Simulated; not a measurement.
# C2H6O2S (SMILES CS(C)(=O)=O) at CCSD/6-31G(d) (spherical functions)

What is the electronic atomisation energy of C2H6O2S at CCSD/6-31G* (spherical functions)? 

The calculation is run with an electronic-structure code.

68 further runs of the same task are left out: 1 that didn't finish, 67 set aside as unsound or not needed.

## (1) The molecule

The species is C2H6O2S (11 atoms), meant as a singlet with charge 0. As SMILES, `CS(C)(=O)=O`. The shape is that of a PBE0-D4/def2-TZVP optimisation.

Bond lengths: C1–S2 1.771 Å, S2–C3 1.771 Å, S2–O4 1.437 Å, S2–O5 1.437 Å, C1–H6 1.089 Å, C1–H7 1.089 Å, C1–H8 1.090 Å, C3–H9 1.089 Å, C3–H10 1.090 Å, C3–H11 1.089 Å. Some angles: C1–S2–C3 103.7°, C1–S2–O4 107.9°, C1–S2–O5 107.9°, C3–S2–O4 107.9°, C3–S2–O5 107.9°, O4–S2–O5 120.2°, S2–C1–H6 109.7°, S2–C1–H7 109.7°, S2–C1–H8 105.6°, S2–C3–H9 109.7°.

## (2) A single-point energy at CCSD/6-31G(d) (spherical functions)

File molecule.yaml:

```yaml
crystal:
  periodic: [false, false, false]
  atoms:
    - {symbol: C, position_ang: [-1.395080, 0.218240, 0.226770]}
    - {symbol: S, position_ang: [0.130930, 0.378630, -0.657560]}
    - {symbol: C, position_ang: [1.285050, -0.536410, 0.325900]}
    - {symbol: O, position_ang: [-0.013600, -0.299900, -1.915670]}
    - {symbol: O, position_ang: [0.519040, 1.761480, -0.622830]}
    - {symbol: H, position_ang: [-1.292500, 0.658370, 1.217690]}
    - {symbol: H, position_ang: [-1.678920, -0.831870, 0.280330]}
    - {symbol: H, position_ang: [-2.130180, 0.774970, -0.355220]}
    - {symbol: H, position_ang: [1.361640, -0.086370, 1.314720]}
    - {symbol: H, position_ang: [2.239660, -0.458440, -0.195310]}
    - {symbol: H, position_ang: [0.973950, -1.578680, 0.381180]}
basis:
  gaussian:
    orbitals: 6-31G_st_-spherical.json
correlation:
  method: ccsd
  frozen_orbitals: {C: 1, H: 0, O: 1, S: 5}
accuracy: high
scf:
  omitted_lower_state_checks: [cluster_reference, increment]
```

The basis set 6-31G* is read from a file made from the Basis Set Exchange's data (not shown).

Run with:

```console
$ dft run molecule.yaml --threads 1 --pin off --max-ram 3480MiB --events-out events.jsonl --progress --plain --runs-dir runs
```

Log:

```text
Warning: RAYON_NUM_THREADS=1 ignored (pool sized by the plan → 1); use --threads N
Functional definition: HF
  name "HF"
  exchange = exact_x
  correlation = 0
these checks for a lower state are left out or cut short: cluster_reference, increment
2057 factors; integrals over basis functions are off by at most 4.0e-9 eV
mean field evaluation 1: about -17039.1904 eV, gradient 5.3e1 eV
mean field evaluation 2: about -17039.3110 eV, gradient 5.3e1 eV
mean field evaluation 4: about -17044.8336 eV, gradient 4.2e0 eV
mean field evaluation 8: about -17044.8904 eV, gradient 1.9e-1 eV
mean field evaluation 16: about -17044.8905 eV, gradient 2.0e-8 eV
mean field -17044.89052900 eV, -626.3881734990 hartree, gradient 2.0e-8 eV, S^2 0.000000; 0 other end points of the search recorded, 0 dependent functions left out
9 core orbitals not correlated: weight in the atoms' cores, before any rotation towards them, 1.000 or more for the frozen orbitals, at most 0.000 for the correlated occupied ones
reference -17044.89052900 eV, -626.3881734990 hartree; 16, 16 occupied and 61, 61 virtual orbitals, 2057 factors
second order -20.46043903 eV of doubles, -0.00000000 eV of singles
cycle   1  -20.64115426 eV  change   -1.8e-1 eV  update   1.2e-1
cycle   2  -21.21676645 eV  change   -5.8e-1 eV  update   3.7e-2
cycle   3  -21.38380036 eV  change   -1.7e-1 eV  update   1.9e-2
cycle   4  -21.37847135 eV  change    5.3e-3 eV  update   4.5e-3
cycle   5  -21.37797942 eV  change    4.9e-4 eV  update   1.8e-3
cycle   6  -21.37805624 eV  change   -7.7e-5 eV  update   5.2e-4
cycle   7  -21.37765017 eV  change    4.1e-4 eV  update   1.6e-4
cycle   8  -21.37760710 eV  change    4.3e-5 eV  update   5.0e-5
cycle   9  -21.37762616 eV  change   -1.9e-5 eV  update   1.7e-5
cycle  10  -21.37762257 eV  change    3.6e-6 eV  update   4.9e-6
cycle  11  -21.37762187 eV  change    7.0e-7 eV  update   1.8e-6
cycle  12  -21.37762440 eV  change   -2.5e-6 eV  update   6.6e-7
cycle  13  -21.37762481 eV  change   -4.0e-7 eV  update   2.1e-7
cycle  14  -21.37762520 eV  change   -3.9e-7 eV  update   7.8e-8
cycle  15  -21.37762520 eV  change   -6.4e-9 eV  update   3.4e-8
cycle  16  -21.37762554 eV  change   -3.4e-7 eV  update   1.2e-7
cycle  17  -21.37762556 eV  change   -2.1e-8 eV  update   2.8e-8
cycle  18  -21.37762558 eV  change   -2.2e-8 eV  update   8.9e-9
cycle  19  -21.37762558 eV  change  -9.3e-10 eV  update   3.3e-9
Total energy: -17066.26815458 eV, -627.1737867489 hartree
Checks for a lower state left out: cluster_reference, increment
```

Wall time 16 s (1 thread of Arm Neoverse V2, shared host); peak memory 0.52 GiB.

## (3) The C atom at the same level

File molecule.yaml:

```yaml
crystal:
  periodic: [false, false, false]
  atoms:
    - {symbol: C, position_ang: [0.000000, 0.000000, 0.000000]}
basis:
  gaussian:
    orbitals: 6-31G_st_-spherical.json
magnetization:
  spin_polarized: true
  initial_magnetization: 2
correlation:
  method: ccsd
  frozen_orbitals: {C: 1}
accuracy: high
scf:
  omitted_lower_state_checks: [cluster_reference, increment]
```

The basis set 6-31G* is read from a file made from the Basis Set Exchange's data (not shown).

Run with:

```console
$ dft run molecule.yaml --threads 1 --pin off --max-ram 3480MiB --events-out events.jsonl --progress --plain --runs-dir runs
```

Log:

```text
Warning: RAYON_NUM_THREADS=1 ignored (pool sized by the plan → 1); use --threads N
[... 4 set-up lines as earlier in the session ...]
these checks for a lower state are left out or cut short: cluster_reference, increment
96 factors; integrals over basis functions are off by at most 1.1e-9 eV
mean field evaluation 1: about -1025.0659 eV, gradient 6.1e0 eV
mean field evaluation 2: about -1025.0662 eV, gradient 6.1e0 eV
mean field evaluation 4: about -1025.3405 eV, gradient 2.1e-1 eV
mean field evaluation 8: about -1025.3407 eV, gradient 9.2e-5 eV
mean field evaluation 16: about -1025.3407 eV, gradient 2.2e-6 eV
mean field -1025.34072536 eV, -37.6805766559 hartree, gradient 9.8e-8 eV, S^2 2.004711; 3 other end points of the search recorded, 0 dependent functions left out
1 core orbitals not correlated: weight in the atoms' cores, before any rotation towards them, 1.000 or more for the frozen orbitals, at most 0.000 for the correlated occupied ones
reference -1025.34072536 eV, -37.6805766559 hartree; 3, 1 occupied and 10, 12 virtual orbitals, 96 factors
second order -1.38407350 eV of doubles, -0.00000000 eV of singles
cycle   1  -1.72644697 eV  change   -3.4e-1 eV  update   4.3e-2
cycle   2  -1.88797635 eV  change   -1.6e-1 eV  update   1.9e-2
cycle   3  -1.89802683 eV  change   -1.0e-2 eV  update   4.6e-3
cycle   4  -1.89919451 eV  change   -1.2e-3 eV  update   5.0e-4
cycle   5  -1.89866835 eV  change    5.3e-4 eV  update   9.0e-5
cycle   6  -1.89883766 eV  change   -1.7e-4 eV  update   2.0e-5
cycle   7  -1.89879732 eV  change    4.0e-5 eV  update   4.7e-6
cycle   8  -1.89880756 eV  change   -1.0e-5 eV  update   1.2e-6
cycle   9  -1.89880601 eV  change    1.6e-6 eV  update   2.0e-7
cycle  10  -1.89880609 eV  change   -8.2e-8 eV  update   2.6e-8
cycle  11  -1.89880605 eV  change    3.4e-8 eV  update   1.0e-8
cycle  12  -1.89880602 eV  change    3.6e-8 eV  update   1.5e-8
cycle  13  -1.89880599 eV  change    2.7e-8 eV  update   6.3e-9
cycle  14  -1.89880599 eV  change  -6.4e-10 eV  update  6.9e-10
cycle  15  -1.89880599 eV  change   4.2e-10 eV  update  1.5e-10
Total energy: -1027.23953135 eV, -37.7503564890 hartree
Checks for a lower state left out: cluster_reference, increment
```

It took 0.14 s on 1 thread of Arm Neoverse V2, shared host.

## (4) The H atom: the energy at UHF/6-31G(d) (spherical functions)

File run.yaml:

```yaml
basis:
  gaussian: {orbitals: "6-31G*"}
crystal:
  periodic: [false, false, false]
  atoms:
    - {symbol: H, position_ang: [0.000000, 0.000000, 0.000000]}
accuracy: high
magnetization: {spin_polarized: true, initial_magnetization: 1}
hamiltonian: {xc: hf}
```

Run the same way, it converges to -0.49823 Eh (log not shown).

## (5) The O atom, same level

File in.yaml:

```yaml
crystal:
  periodic: [false, false, false]
  atoms:
    - symbol: O
      position_ang: [0.000000, 0.000000, 0.000000]
basis:
  gaussian:
    orbitals: 6-31G_st_-spherical.json
magnetization:
  spin_polarized: true
  initial_magnetization: 2
correlation:
  method: ccsd
  frozen_orbitals: {O: 1}
scf:
  omitted_lower_state_checks: [cluster_reference, increment]
accuracy: high
```

The basis set 6-31G* is read from a file made from the Basis Set Exchange's data (not shown).

Run the same way, it converges to -74.89391 Eh (log not shown).

## (6) The S atom

File run.yaml:

```yaml
basis:
  gaussian: {orbitals: 6-31G_st_-spherical.json}
crystal:
  periodic: [false, false, false]
  atoms:
    - symbol: S
      position_ang: [0.000000, 0.000000, 0.000000]
magnetization: {spin_polarized: true, initial_magnetization: 2}
correlation: {method: ccsd, frozen_orbitals: {S: 5}}
accuracy: high
scf: {omitted_lower_state_checks: [cluster_reference, increment]}
```

The basis set 6-31G* is read from a file made from the Basis Set Exchange's data (not shown).

Run with:

```console
$ dft run run.yaml --threads 1 --pin off --max-ram 3480MiB --events-out events.jsonl --progress --plain --runs-dir runs
```

Log:

```text
Warning: RAYON_NUM_THREADS=1 ignored (pool sized by the plan → 1); use --threads N
[... 4 set-up lines as earlier in the session ...]
these checks for a lower state are left out or cut short: cluster_reference, increment
140 factors; integrals over basis functions are off by at most 2.9e-9 eV
mean field evaluation 1: about -10815.6662 eV, gradient 4.2e0 eV
mean field evaluation 2: about -10815.6678 eV, gradient 4.2e0 eV
mean field evaluation 4: about -10815.8332 eV, gradient 4.0e-1 eV
mean field evaluation 8: about -10815.8358 eV, gradient 1.4e-5 eV
mean field evaluation 16: about -10815.8357 eV, gradient 1.1e-3 eV
mean field evaluation 32: about -10815.8358 eV, gradient 4.2e-3 eV
mean field -10815.83582797 eV, -397.4746354412 hartree, gradient 1.3e-8 eV, S^2 2.005694; 4 other end points of the search recorded, 0 dependent functions left out
5 core orbitals not correlated: weight in the atoms' cores, before any rotation towards them, 1.000 or more for the frozen orbitals, at most 0.000 for the correlated occupied ones
reference -10815.83582797 eV, -397.4746354412 hartree; 4, 2 occupied and 9, 11 virtual orbitals, 140 factors
second order -2.07586049 eV of doubles, -0.00000000 eV of singles
cycle   1  -2.44517560 eV  change   -3.7e-1 eV  update   3.7e-2
cycle   2  -2.55126507 eV  change   -1.1e-1 eV  update   1.1e-2
cycle   3  -2.55558198 eV  change   -4.3e-3 eV  update   2.0e-3
cycle   4  -2.55601658 eV  change   -4.3e-4 eV  update   4.3e-4
cycle   5  -2.55581839 eV  change    2.0e-4 eV  update   1.2e-4
cycle   6  -2.55589308 eV  change   -7.5e-5 eV  update   2.8e-5
cycle   7  -2.55587395 eV  change    1.9e-5 eV  update   4.8e-6
cycle   8  -2.55587836 eV  change   -4.4e-6 eV  update   8.5e-7
cycle   9  -2.55587725 eV  change    1.1e-6 eV  update   1.5e-7
cycle  10  -2.55587744 eV  change   -1.9e-7 eV  update   3.0e-8
cycle  11  -2.55587744 eV  change    5.0e-9 eV  update   1.2e-8
cycle  12  -2.55587745 eV  change   -1.3e-8 eV  update   1.4e-8
cycle  13  -2.55587745 eV  change  -7.5e-10 eV  update   4.4e-9
cycle  14  -2.55587745 eV  change  -3.4e-10 eV  update  7.2e-10
Total energy: -10818.39170542 eV, -397.5685622051 hartree
Checks for a lower state left out: cluster_reference, increment
```

Run time: 0.2 s. Hardware: 1 thread of Arm Neoverse V2, shared host.

## (7) Summary of results

At CCSD/6-31G* (spherical functions), 9 core orbitals frozen:

```
                                             quantity          value
                               molecule: total energy  -627.17379 Eh
molecule: correlation energy (9 core orbitals frozen)     -785.6 mEh
                              molecule: T1 diagnostic          0.015
                                 C atom: total energy   -37.75036 Eh
   C atom: correlation energy (1 core orbital frozen)      -69.8 mEh
            C atom: ⟨S²⟩ of the reference determinant          2.005
                                C atom: T1 diagnostic          0.006
                                 H atom: total energy    -0.49823 Eh
                                         H atom: ⟨S²⟩          0.750
                                 O atom: total energy   -74.89391 Eh
   O atom: correlation energy (1 core orbital frozen)     -110.7 mEh
            O atom: ⟨S²⟩ of the reference determinant          2.006
                                O atom: T1 diagnostic          0.005
                                 S atom: total energy  -397.56856 Eh
  S atom: correlation energy (5 core orbitals frozen)      -93.9 mEh
            S atom: ⟨S²⟩ of the reference determinant          2.006
                                S atom: T1 diagnostic          0.006
                        electronic atomisation energy      36.118 eV
```

What this shows: Taking the molecule apart into free atoms costs 36.12 eV (3485 kJ/mol), before zero-point energy and without spin-orbit coupling.
